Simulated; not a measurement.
# GdCl3: the cost of one run

Method: DFT PBE+U (U_eff = 6 eV on Gd 4f), scalar-relativistic, plane waves, PAW.

These runs use a low cutoff (300 eV) and a coarse mesh on purpose, to show what cheap settings give: their numbers aren't properties of the material.

## Step 1: The starting structure

It takes space group P6_3/m (No. 176, hexagonal). The conventional cell has a = 7.524 Å, b = 7.524 Å, c = 4.104 Å, α = 90.00°, β = 90.00°, γ = 120.00°. Gd (site symmetry -6) has 9 Cl at 2.83 to 2.99 Å as nearest neighbours. Around Cl (site symmetry m) lie 3 Gd at 2.83 to 2.99 Å.

Coordinates:

```cif
data_structure
_symmetry_space_group_name_H-M 'P6_3/m'
_symmetry_Int_Tables_number 176
_cell_length_a 7.5241
_cell_length_b 7.5241
_cell_length_c 4.1036
_cell_angle_alpha 90.000
_cell_angle_beta 90.000
_cell_angle_gamma 120.000
_cell_volume 201.19
loop_
_atom_site_label
_atom_site_type_symbol
_atom_site_symmetry_multiplicity
_atom_site_Wyckoff_symbol
_atom_site_fract_x
_atom_site_fract_y
_atom_site_fract_z
_atom_site_occupancy
Gd1 Gd 2 c 0.33333 0.66667 0.25000 1
Cl1 Cl 6 h 0.39365 0.30345 0.25000 1
```

This cell comes from an earlier session at PBE+U (U_eff = 6 eV on Gd 4f): 25.149 Å³/atom at -0.05 GPa, on a 2×2×4 mesh.

Volume factors to run: 0.980, 1.020, 0.960, 1.040.

## Step 2: Volume × 0.980

input.yaml reads:

```yaml
crystal:
  lattice:
    - [7.4736298179, 0.0, 0.0]
    - [-3.7368149089, 6.4723532808, 0.0]
    - [0.0, 0.0, 4.0760690993]
  atoms:
    - { symbol: Gd, position: [0.3333333333, 0.6666666667, 0.25], spin: 7.69 }
    - { symbol: Gd, position: [0.6666666667, 0.3333333333, 0.75], spin: 7.69 }
    - { symbol: Cl, position: [0.3936468761, 0.303450073, 0.25] }
    - { symbol: Cl, position: [0.0901968032, 0.3936468761, 0.75] }
    - { symbol: Cl, position: [0.696549927, 0.0901968032, 0.25] }
    - { symbol: Cl, position: [0.6063531239, 0.696549927, 0.75] }
    - { symbol: Cl, position: [0.9098031968, 0.6063531239, 0.25] }
    - { symbol: Cl, position: [0.303450073, 0.9098031968, 0.75] }
basis:
  ecutwfc: 300
  ecutrho_ratio: 4
kpoints:
  mp_grid: { grid: [2, 2, 4] }
hamiltonian:
  xc: pbe
  hubbard:
    sites:
      - { species: Gd, l: f, u_eff: 6.0, starting_ns: start.occupation_matrices }
    ns_hold: { iters: 6 }
scf:
  occupations: { method: gaussian, width: 0.05 }
  lower_state_search: "off"
output:
  forces: true
  stress: true
  eigenvalues: true
  populations: true
magnetization:
  spin_polarized: true
relax:
  f_tol: 0.01
  max_steps: 40
  cell: { stress_tol: 0.1, fix: [volume] }
```

The open shells start from the occupation matrices of the run at the neighbouring geometry (file start.occupation_matrices).

Started as:

```sh
$ dft run input.yaml --threads 4 --pin off --max-ram 10240MiB --backend cpu --events-out ev --progress --plain --runs-dir out
```

Q: Estimate wall time and peak memory on 4 threads of Intel Xeon Platinum 8259CL at 2.50GHz (Skylake/Cascade Lake), shared host.

About 11 s, with a peak of 0.61 GiB.
